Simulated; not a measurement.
# cyclopentadiene alone in a box

A gas-phase reference: cyclopentadiene in a box wide enough to part it from its images, to get its energy and shape.

Method: DFT PBE, scalar-relativistic, plane waves, PAW.

## (1) The structure to begin with

Bond lengths: C1–C2 1.519 Å, C2–C3 1.337 Å, C3–C4 1.416 Å, C1–C5 1.478 Å, C4–C5 1.345 Å, C1–H6 1.114 Å, C1–H7 1.110 Å, C2–H8 1.054 Å, C3–H9 1.084 Å, C4–H10 1.073 Å, C5–H11 1.075 Å. Angles (14 of 18 angles, heavy atoms first): C1–C2–C3 108.0°, C2–C1–C5 102.1°, C2–C3–C4 110.8°, C3–C4–C5 109.1°, C1–C5–C4 109.9°, C1–C2–H8 126.3°, C3–C2–H8 125.6°, C2–C1–H6 109.4°, C2–C1–H7 109.8°, C5–C1–H6 113.0°, C5–C1–H7 111.0°, C2–C3–H9 123.1°, C4–C3–H9 126.1°, C3–C4–H10 127.4°.

Structure file:

```xyz
11

C     6.8934    6.1995    7.4731
C     6.4732    7.6019    7.0691
C     7.5445    8.3961    7.1578
C     8.6852    7.6590    7.5593
C     8.3274    6.3813    7.7802
H     6.7154    5.5000    6.6243
H     6.3300    5.8832    8.3757
H     5.5000    7.9107    6.8058
H     7.5177    9.4537    6.9228
H     9.6768    8.0334    7.7272
H     8.9977    5.5977    8.0824
```

## (2) Relaxing the molecule

Contents of input.yaml:

```yaml
crystal:
  lattice:
    - [15.1767605324, 0.0, 0.0]
    - [0.0, 14.9536578712, 0.0]
    - [0.0, 0.0, 15.0]
  atoms:
    - { symbol: C, position: [0.4542076807, 0.414583449, 0.4982048086] }
    - { symbol: C, position: [0.4265180101, 0.508362888, 0.4712719611] }
    - { symbol: C, position: [0.4971096633, 0.5614716225, 0.4771837228] }
    - { symbol: C, position: [0.5722713801, 0.5121847987, 0.5039528354] }
    - { symbol: C, position: [0.5486951523, 0.4267399548, 0.5186789172] }
    - { symbol: H, position: [0.4424821606, 0.3678029849, 0.4416172853] }
    - { symbol: H, position: [0.4170831941, 0.3934317242, 0.5583827147] }
    - { symbol: H, position: [0.3623961773, 0.5290172667, 0.4537179403] }
    - { symbol: H, position: [0.4953405407, 0.6321970151, 0.4615179588] }
    - { symbol: H, position: [0.6376038227, 0.5372204578, 0.5151498142] }
    - { symbol: H, position: [0.5928601081, 0.3743362692, 0.5388235018] }
  symmetry: { detect: false }
basis:
  ecutwfc: 420
kpoints:
  mp_grid: { grid: [1, 1, 1] }
hamiltonian:
  xc: pbe
scf:
  occupations: { method: gaussian, width: 0.005 }
output:
  forces: true
  eigenvalues: true
relax:
  adjacent_minimum: "off"
  f_tol: 0.01
  max_steps: 120
```

The run is started by

```bash
> dft run input.yaml --threads 4 --pin off --max-ram 11264MiB --backend cpu --events-out ev --progress --plain --runs-dir out
```

The log of the run:

```text
Warning: RAYON_NUM_THREADS=4 ignored (pool sized by the plan → 4); use --threads N
Engine: dft, x86_64-unknown-linux-gnu
Pseudopotentials: kind: paw
Pseudopotential: C, paw, valence charge 4, recommended cutoff 420 eV (normal), C.paw
Pseudopotential: H, paw, valence charge 1, recommended cutoff 420 eV (normal), H.paw
Functional definition: PBE
  parameter kappa = 0.804
  parameter beta = 0.06672455060314922
  exchange = pbe_x(kappa = kappa, mu = beta*pi^2/3)
  correlation = pbe_c(beta = beta)
Crystal: 11 atoms, lattice volume = 3404.221 Å³
Basis set: ecut = 420 eV, 66545 PW (Γ), exchange–correlation on 216×200×216 points (8 copies of the dense FFT grid, shifted against one another)
Bands: 24, of which v1, the nominal top of the filled ones, is band 13 counted from 1 (12 counted from 0)
Symmetry: 1 space group operations
k-points: 1
Non-local potential: C, projectors of the file, l = 0: 2, l = 1: 2, l = 2: 1
Non-local potential: H, projectors of the file, l = 0: 2, l = 1: 1
PAW form: soft (Blöchl's): semilocal exchange-correlation on the pseudo side does not see the compensation charge
PAW one-centre angular grid: C, 110 points (default); XC on 64 Gauss nodes
PAW one-centre angular grid: H, 110 points (default); XC on 64 Gauss nodes
Initial density: superposition of atomic densities (neutral atoms: chi_scale 0, normalization atom), corrected by the library's trained network
Initial wavefunctions: pseudopotential atomic-orbital guess
Functional: x = pbe(κ = 0.804, μ = 0.2195149727645171), c = pbe(β = 0.06672455060314922)
SCF iter   1: F=—  HF=-1349.490031 eV  |F-HF|=—  |Δ(HF+E_count)|=         —  Δρ=1.15e-3  dr2=8.41e-2  ethr=1.77e-3  ⟨swp⟩=12.0  Hψ=213  notcnv=0
preconditioner: auto → Resta (q_TF=auto, 1.211 Å⁻¹)  ε∞=1.1  [insulator: Δε(μ)=3.863 eV  Ē_g=10.096 eV  σ=0.005 eV  W_gap=1.00  n_scr=92 (ndim 8)  ℏωp=2.8 eV  f_vac=0.917  D(μ)=0.00/eV (n_scr^D=0)  ε∞_Penn≈1.1  vacuum switching on, ρ_ref=7.4e-3 e/Å³]
SCF iter   2: F=—  HF=-1349.476250 eV  |F-HF|=—  |Δ(HF+E_count)|=   1.38e-2  Δρ=6.16e-4  dr2=1.16e-2  ethr=3.23e-4  ⟨swp⟩=3.0  Hψ=57  notcnv=0  defer=3
SCF iter   3: F=—  HF=-1349.479886 eV  |F-HF|=—  |Δ(HF+E_count)|=   3.64e-3  Δρ=2.93e-4  dr2=3.17e-3  ethr=4.45e-5  ⟨swp⟩=6.0  Hψ=51  notcnv=0  defer=3
SCF iter   4: F=—  HF=-1349.481947 eV  |F-HF|=—  |Δ(HF+E_count)|=   2.06e-3  Δρ=1.43e-4  dr2=1.23e-3  ethr=1.22e-5  ⟨swp⟩=7.0  Hψ=63  notcnv=0  defer=3
SCF iter   5: F=—  HF=-1349.482304 eV  |F-HF|=—  |Δ(HF+E_count)|=   3.56e-4  Δρ=2.45e-5  dr2=1.62e-5  ethr=4.75e-6  ⟨swp⟩=8.0  Hψ=69  notcnv=0  defer=3
iter 6 did not close the SCF: its close was put off until two iterations running show no level that it waits for move by more than its bar (scf_convergence_deferred on its scf_iter line)
SCF iter   6: F=-1349.482404 eV  HF=-1349.482400 eV  |F-HF|=3.69e-6  |Δ(HF+E_count)|=   9.68e-5  Δρ=6.88e-6  dr2=1.55e-6  ethr=9.62e-9  ⟨swp⟩=36.0  Hψ=313  notcnv=0
iter 7 did not close the SCF: its close was put off until two iterations running show no level that it waits for move by more than its bar (scf_convergence_deferred on its scf_iter line)
SCF iter   7: F=-1349.482404 eV  HF=-1349.482404 eV  |F-HF|=3.03e-8  |Δ(HF+E_count)|=   3.94e-6  Δρ=3.79e-6  dr2=5.71e-7  ethr=5.96e-9  ⟨swp⟩=18.0  Hψ=185  notcnv=0
SCF iter   8: F=-1349.482405 eV  HF=-1349.482405 eV  |F-HF|=2.20e-8  |Δ(HF+E_count)|=   2.58e-7  Δρ=1.41e-6  dr2=8.12e-8  ethr=2.20e-9  ⟨swp⟩=12.0  Hψ=160  notcnv=0
SCF 1 converged in 8 iterations: F = -1349.482405 eV  dr2 = 8.12e-8
relax step   1: F+E_penalty+E_count = -1349.48240460 eV  Δ(F+E_penalty+E_count) = +0.000e0 eV  max|allowed force component| = 1.474e0 eV/Å  Δτ_max = 0.0000 Å  (8 SCF iters, dr2 threshold 2.50e-6 eV, accepted)
Initial density: handed on by an earlier stage of this run
Initial wavefunctions: those handed on with the density
iter 1 solved again at ethr=2.01e-4 eV; its pass at ethr=3.10e-3 eV (dr2=5.23e-2 eV) is discarded
SCF iter   1: F=—  HF=-1349.603334 eV  |F-HF|=—  |Δ(HF+E_count)|=         —  Δρ=1.50e-3  dr2=5.49e-2  ethr=2.01e-4  ⟨swp⟩=3.0  Hψ=103  notcnv=0  defer=3
preconditioner: auto → Resta (q_TF=auto, 1.211 Å⁻¹)  ε∞=1.1  [insulator: Δε(μ)=3.728 eV  Ē_g=11.137 eV  σ=0.005 eV  W_gap=1.00  n_scr=92 (ndim 8)  ℏωp=3.1 eV  f_vac=0.934  D(μ)=0.00/eV (n_scr^D=0)  ε∞_Penn≈1.1  vacuum switching on, ρ_ref=9.0e-3 e/Å³]
SCF iter   2: F=—  HF=-1349.591010 eV  |F-HF|=—  |Δ(HF+E_count)|=   1.23e-2  Δρ=5.45e-4  dr2=7.02e-3  ethr=2.01e-4  ⟨swp⟩=4.0  Hψ=47  notcnv=0  defer=3
SCF iter   3: F=—  HF=-1349.590083 eV  |F-HF|=—  |Δ(HF+E_count)|=   9.27e-4  Δρ=2.97e-4  dr2=1.58e-3  ethr=2.70e-5  ⟨swp⟩=3.0  Hψ=42  notcnv=0  defer=3
SCF iter   4: F=—  HF=-1349.590259 eV  |F-HF|=—  |Δ(HF+E_count)|=   1.76e-4  Δρ=1.76e-4  dr2=9.29e-4  ethr=6.08e-6  ⟨swp⟩=4.0  Hψ=52  notcnv=0  defer=3
SCF iter   5: F=—  HF=-1349.590118 eV  |F-HF|=—  |Δ(HF+E_count)|=   1.41e-4  Δρ=4.86e-5  dr2=4.60e-5  ethr=3.57e-6  ⟨swp⟩=5.0  Hψ=41  notcnv=0  defer=3
SCF iter   6: F=-1349.590124 eV  HF=-1349.590127 eV  |F-HF|=2.84e-6  |Δ(HF+E_count)|=   9.72e-6  Δρ=1.19e-5  dr2=4.96e-6  ethr=1.77e-7  ⟨swp⟩=23.0  Hψ=202  notcnv=0
SCF 2 converged in 6 iterations: F = -1349.590124 eV  dr2 = 4.96e-6
relax step   2: F+E_penalty+E_count = -1349.59012450 eV  Δ(F+E_penalty+E_count) = -1.077e-1 eV  max|allowed force component| = 6.157e-1 eV/Å  Δτ_max = 0.0382 Å  (6 SCF iters, dr2 threshold 1.00e-4 eV, accepted)
SCF iter   1: F=—  HF=-1349.615364 eV  |F-HF|=—  |Δ(HF+E_count)|=         —  Δρ=1.41e-3  dr2=3.57e-2  ethr=2.32e-3  ⟨swp⟩=3.0  Hψ=64  notcnv=0  defer=3
preconditioner: auto → Resta (q_TF=auto, 1.211 Å⁻¹)  ε∞=1.1  [insulator: Δε(μ)=3.742 eV  Ē_g=11.146 eV  σ=0.005 eV  W_gap=1.00  n_scr=92 (ndim 8)  ℏωp=3.1 eV  f_vac=0.935  D(μ)=0.00/eV (n_scr^D=0)  ε∞_Penn≈1.1  vacuum switching on, ρ_ref=9.0e-3 e/Å³]
SCF iter   2: F=—  HF=-1349.607615 eV  |F-HF|=—  |Δ(HF+E_count)|=   7.75e-3  Δρ=5.83e-4  dr2=5.33e-3  ethr=1.37e-4  ⟨swp⟩=3.0  Hψ=50  notcnv=0  defer=3
SCF iter   3: F=—  HF=-1349.607821 eV  |F-HF|=—  |Δ(HF+E_count)|=   2.06e-4  Δρ=2.67e-4  dr2=2.54e-3  ethr=2.05e-5  ⟨swp⟩=5.0  Hψ=49  notcnv=0  defer=3
SCF iter   4: F=—  HF=-1349.607481 eV  |F-HF|=—  |Δ(HF+E_count)|=   3.40e-4  Δρ=1.01e-4  dr2=2.99e-4  ethr=9.78e-6  ⟨swp⟩=4.0  Hψ=43  notcnv=0  defer=3
SCF iter   5: F=-1349.607462 eV  HF=-1349.607457 eV  |F-HF|=5.72e-6  |Δ(HF+E_count)|=   2.43e-5  Δρ=3.05e-5  dr2=1.50e-5  ethr=9.11e-8  ⟨swp⟩=22.0  Hψ=214  notcnv=0
SCF 3 converged in 5 iterations: F = -1349.607462 eV  dr2 = 1.50e-5
relax step   3: F+E_penalty+E_count = -1349.60746245 eV  Δ(F+E_penalty+E_count) = -1.734e-2 eV  max|allowed force component| = 2.577e-1 eV/Å  Δτ_max = 0.0499 Å  (5 SCF iters, dr2 threshold 2.37e-5 eV, accepted)
SCF iter   1: F=—  HF=-1349.617042 eV  |F-HF|=—  |Δ(HF+E_count)|=         —  Δρ=6.55e-4  dr2=7.26e-3  ethr=3.57e-4  ⟨swp⟩=3.0  Hψ=68  notcnv=0  defer=3
preconditioner: auto → Resta (q_TF=auto, 1.211 Å⁻¹)  ε∞=1.1  [insulator: Δε(μ)=3.785 eV  Ē_g=11.229 eV  σ=0.005 eV  W_gap=1.00  n_scr=92 (ndim 8)  ℏωp=3.1 eV  f_vac=0.935  D(μ)=0.00/eV (n_scr^D=0)  ε∞_Penn≈1.1  vacuum switching on, ρ_ref=9.1e-3 e/Å³]
SCF iter   2: F=—  HF=-1349.615456 eV  |F-HF|=—  |Δ(HF+E_count)|=   1.59e-3  Δρ=2.75e-4  dr2=9.79e-4  ethr=2.79e-5  ⟨swp⟩=4.0  Hψ=52  notcnv=0  defer=3
SCF iter   3: F=—  HF=-1349.615511 eV  |F-HF|=—  |Δ(HF+E_count)|=   5.50e-5  Δρ=9.16e-5  dr2=2.60e-4  ethr=3.76e-6  ⟨swp⟩=5.0  Hψ=52  notcnv=0  defer=3
SCF iter   4: F=—  HF=-1349.615487 eV  |F-HF|=—  |Δ(HF+E_count)|=   2.41e-5  Δρ=3.95e-5  dr2=5.50e-5  ethr=1.00e-6  ⟨swp⟩=5.0  Hψ=46  notcnv=0  defer=3
SCF iter   5: F=-1349.615482 eV  HF=-1349.615481 eV  |F-HF|=7.38e-7  |Δ(HF+E_count)|=   5.52e-6  Δρ=1.18e-5  dr2=2.82e-6  ethr=4.46e-8  ⟨swp⟩=17.0  Hψ=189  notcnv=0
SCF 4 converged in 5 iterations: F = -1349.615482 eV  dr2 = 2.82e-6
relax step   4: F+E_penalty+E_count = -1349.61548182 eV  Δ(F+E_penalty+E_count) = -8.019e-3 eV  max|allowed force component| = 4.991e-2 eV/Å  Δτ_max = 0.0273 Å  (5 SCF iters, dr2 threshold 1.16e-5 eV, accepted)
SCF iter   1: F=—  HF=-1349.615638 eV  |F-HF|=—  |Δ(HF+E_count)|=         —  Δρ=7.87e-5  dr2=7.85e-5  ethr=4.66e-6  ⟨swp⟩=5.0  Hψ=73  notcnv=0  defer=3
preconditioner: auto → Resta (q_TF=auto, 1.211 Å⁻¹)  ε∞=1.1  [insulator: Δε(μ)=3.789 eV  Ē_g=11.228 eV  σ=0.005 eV  W_gap=1.00  n_scr=92 (ndim 8)  ℏωp=3.1 eV  f_vac=0.935  D(μ)=0.00/eV (n_scr^D=0)  ε∞_Penn≈1.1  vacuum switching on, ρ_ref=9.1e-3 e/Å³]
SCF iter   2: F=—  HF=-1349.615678 eV  |F-HF|=—  |Δ(HF+E_count)|=   4.01e-5  Δρ=3.68e-5  dr2=1.93e-5  ethr=3.02e-7  ⟨swp⟩=3.0  Hψ=49  notcnv=0  defer=3
SCF iter   3: F=—  HF=-1349.615685 eV  |F-HF|=—  |Δ(HF+E_count)|=   6.57e-6  Δρ=2.01e-5  dr2=1.74e-5  ethr=7.42e-8  ⟨swp⟩=2.0  Hψ=41  notcnv=0  defer=3
SCF iter   4: F=—  HF=-1349.615682 eV  |F-HF|=—  |Δ(HF+E_count)|=   2.61e-6  Δρ=2.69e-6  dr2=1.69e-7  ethr=6.70e-8  ⟨swp⟩=5.0  Hψ=43  notcnv=0  defer=3
SCF iter   5: F=-1349.615683 eV  HF=-1349.615683 eV  |F-HF|=3.13e-8  |Δ(HF+E_count)|=   1.49e-7  Δρ=9.66e-7  dr2=2.38e-8  ethr=5.99e-10  ⟨swp⟩=20.0  Hψ=152  notcnv=0
SCF 5 converged in 5 iterations: F = -1349.615683 eV  dr2 = 2.38e-8
relax step   5: F+E_penalty+E_count = -1349.61568262 eV  Δ(F+E_penalty+E_count) = -2.008e-4 eV  max|allowed force component| = 1.856e-2 eV/Å  Δτ_max = 0.0031 Å  (5 SCF iters, dr2 threshold 1.56e-7 eV, accepted)
SCF iter   1: F=—  HF=-1349.615700 eV  |F-HF|=—  |Δ(HF+E_count)|=         —  Δρ=2.03e-5  dr2=9.00e-6  ethr=1.28e-7  ⟨swp⟩=3.0  Hψ=64  notcnv=0  defer=3
preconditioner: auto → Resta (q_TF=auto, 1.211 Å⁻¹)  ε∞=1.1  [insulator: Δε(μ)=3.787 eV  Ē_g=11.233 eV  σ=0.005 eV  W_gap=1.00  n_scr=92 (ndim 8)  ℏωp=3.1 eV  f_vac=0.935  D(μ)=0.00/eV (n_scr^D=0)  ε∞_Penn≈1.1  vacuum switching on, ρ_ref=9.2e-3 e/Å³]
SCF iter   2: F=—  HF=-1349.615692 eV  |F-HF|=—  |Δ(HF+E_count)|=   8.28e-6  Δρ=9.12e-6  dr2=2.00e-6  ethr=3.46e-8  ⟨swp⟩=2.0  Hψ=51  notcnv=0  defer=3
SCF iter   3: F=—  HF=-1349.615692 eV  |F-HF|=—  |Δ(HF+E_count)|=   1.04e-7  Δρ=4.78e-6  dr2=6.17e-7  ethr=7.69e-9  ⟨swp⟩=2.0  Hψ=32  notcnv=0  defer=3
SCF iter   4: F=-1349.615692 eV  HF=-1349.615692 eV  |F-HF|=7.64e-8  |Δ(HF+E_count)|=   9.90e-8  Δρ=1.63e-6  dr2=4.31e-8  ethr=3.85e-10  ⟨swp⟩=13.0  Hψ=148  notcnv=0
SCF 6 converged in 4 iterations: F = -1349.615692 eV  dr2 = 4.31e-8
relax step   6: F+E_penalty+E_count = -1349.61569216 eV  Δ(F+E_penalty+E_count) = -9.539e-6 eV  max|allowed force component| = 3.222e-3 eV/Å  Δτ_max = 0.0007 Å  (4 SCF iters, accepted)
SCF converged after 4 iterations
Free energy (F): -1349.615692 eV
Harris-Foulkes:  -1349.615692 eV  (|F-HF|=7.64e-8)
Internal energy: -1349.615692 eV  (E = F + TS)
E sigma→0 (E₀):  -1349.615692 eV
Fermi energy:    -3.291945 eV
--- Per-component energies (eV) ---
  E_band       = -304.077744
  E_kinetic    = 533.430303
  E_local      = -4506.704075  (includes V_loc(G=0)·N_el)
  E_nonlocal   = 146.844131
  E_hartree    = 1962.359571
  E_xc         = -292.372128
  E_vxc        = -364.316504  (∫ρ·V_xc dr)
  E_paw        = -499.982740  (= ΣΔE_a)
  E_vpaw       = -38.041397  (= ΣTr[D̂ρ^β])
  E_aug_tail   = -0.008151  (compensation charges beyond the density's cutoff)
  E_ewald      = 1306.817398
  E_smearing   = -0.000000  (= −TS)
  E_closure    = -0.000000  (closes the sum)
  Σ components = -1349.615692   (vs F -1349.615692, Δ=0.00e0)
--- Forces (eV/Å), atoms counted from 1 ---
  atom   1  C      0.00207789     0.00306450    -0.00000249
  atom   2  C     -0.00112367    -0.00136486     0.00011750
  atom   3  C     -0.00138914     0.00127957    -0.00050885
  atom   4  C      0.00167172    -0.00126429     0.00080690
  atom   5  C     -0.00050385    -0.00119454    -0.00022599
  atom   6  H      0.00016231    -0.00118859    -0.00322131
  atom   7  H     -0.00122431    -0.00009376     0.00293881
  atom   8  H     -0.00002632     0.00010833     0.00008616
  atom   9  H     -0.00020080     0.00046796    -0.00050260
  atom  10  H      0.00048655     0.00004499     0.00017829
  atom  11  H      0.00005580     0.00012434     0.00034161
  max |Σ_I F_I| component: 1.64e-5 eV/Å
--- Band table (eV) ---
  k-point 0: bands = ["-21.1012", "-17.1875", "-17.1269", "-13.3112", "-12.7657", "-12.4294", "-10.5117", "-9.3484", "-8.8688", "-8.5131", "-8.4819", "-7.2074", "-5.1856", "-1.3983", "-0.3580", "0.2642", "0.2920", "0.4084", "0.4499", "0.5480", "0.6414", "0.7948", "0.8518", "1.0560"]
--- Relaxed structure (6 steps of the walk, 6 accepted, 0 SCFs on fresh bases) ---
  F+E_penalty+E_count = -1349.61569216 eV   max|allowed force component| = 3.222e-3 eV/Å
  atoms:
    - { symbol: C, position: [0.45369132621853997, 0.4160523178151046, 0.4980716548240629] }
    - { symbol: C, position: [0.42597001403570117, 0.5086892643745407, 0.47192429415106624] }
    - { symbol: C, position: [0.4967923428895219, 0.563578405146972, 0.47652148529233285] }
    - { symbol: C, position: [0.5737784313999307, 0.5121748647147394, 0.5052007110987734] }
    - { symbol: C, position: [0.5500270895861796, 0.42585591933941014, 0.5181476769581836] }
    - { symbol: H, position: [0.44146910268100814, 0.3670497723517512, 0.4443873571252173] }
    - { symbol: H, position: [0.4163552890640072, 0.39106753103639497, 0.5561587454255451] }
    - { symbol: H, position: [0.3592598312035455, 0.5268839684297157, 0.4526816032733615] }
    - { symbol: H, position: [0.4974031099612871, 0.6348052213704193, 0.4614788549233969] }
    - { symbol: H, position: [0.6394690074873896, 0.5399449239999539, 0.5143964371231597] }
    - { symbol: H, position: [0.59235234547289, 0.3712462423209983, 0.5395326400049003] }
```

Run time: 34 s. Hardware: 4 threads of AMD EPYC 7R43 (Zen 3), shared host; peak memory 1.5 GiB.

```csv
step,energy from step 1 (eV),largest force component (eV/Å)
1,0.0000,1.4739
2,-0.1077,0.6157
3,-0.1251,0.2577
4,-0.1331,0.0499
5,-0.1333,0.0186
6,-0.1333,0.0032
```

After: Bond lengths: C1–C2 1.500 Å, C2–C3 1.354 Å, C3–C4 1.463 Å, C1–C5 1.500 Å, C4–C5 1.354 Å, C1–H6 1.104 Å, C1–H7 1.104 Å, C2–H8 1.087 Å, C3–H9 1.089 Å, C4–H10 1.089 Å, C5–H11 1.087 Å. Angles (14 of 18 angles, heavy atoms first): C1–C2–C3 108.9°, C2–C1–C5 103.6°, C2–C3–C4 109.3°, C3–C4–C5 109.3°, C1–C5–C4 108.9°, C1–C2–H8 124.2°, C3–C2–H8 126.9°, C2–C1–H6 112.0°, C2–C1–H7 112.0°, C5–C1–H6 112.0°, C5–C1–H7 112.0°, C2–C3–H9 126.1°, C4–C3–H9 124.6°, C3–C4–H10 124.6°.

## (3) What came out

| quantity | value |
| --- | --- |
| energy | -1349.6157 eV |
| shortest bond | 1.087 Å |
| gap between highest filled and lowest empty level | 3.79 eV |

The run has no spin polarisation, as suits a closed shell. The total energy has meaning only in differences with runs on the same PAW files.
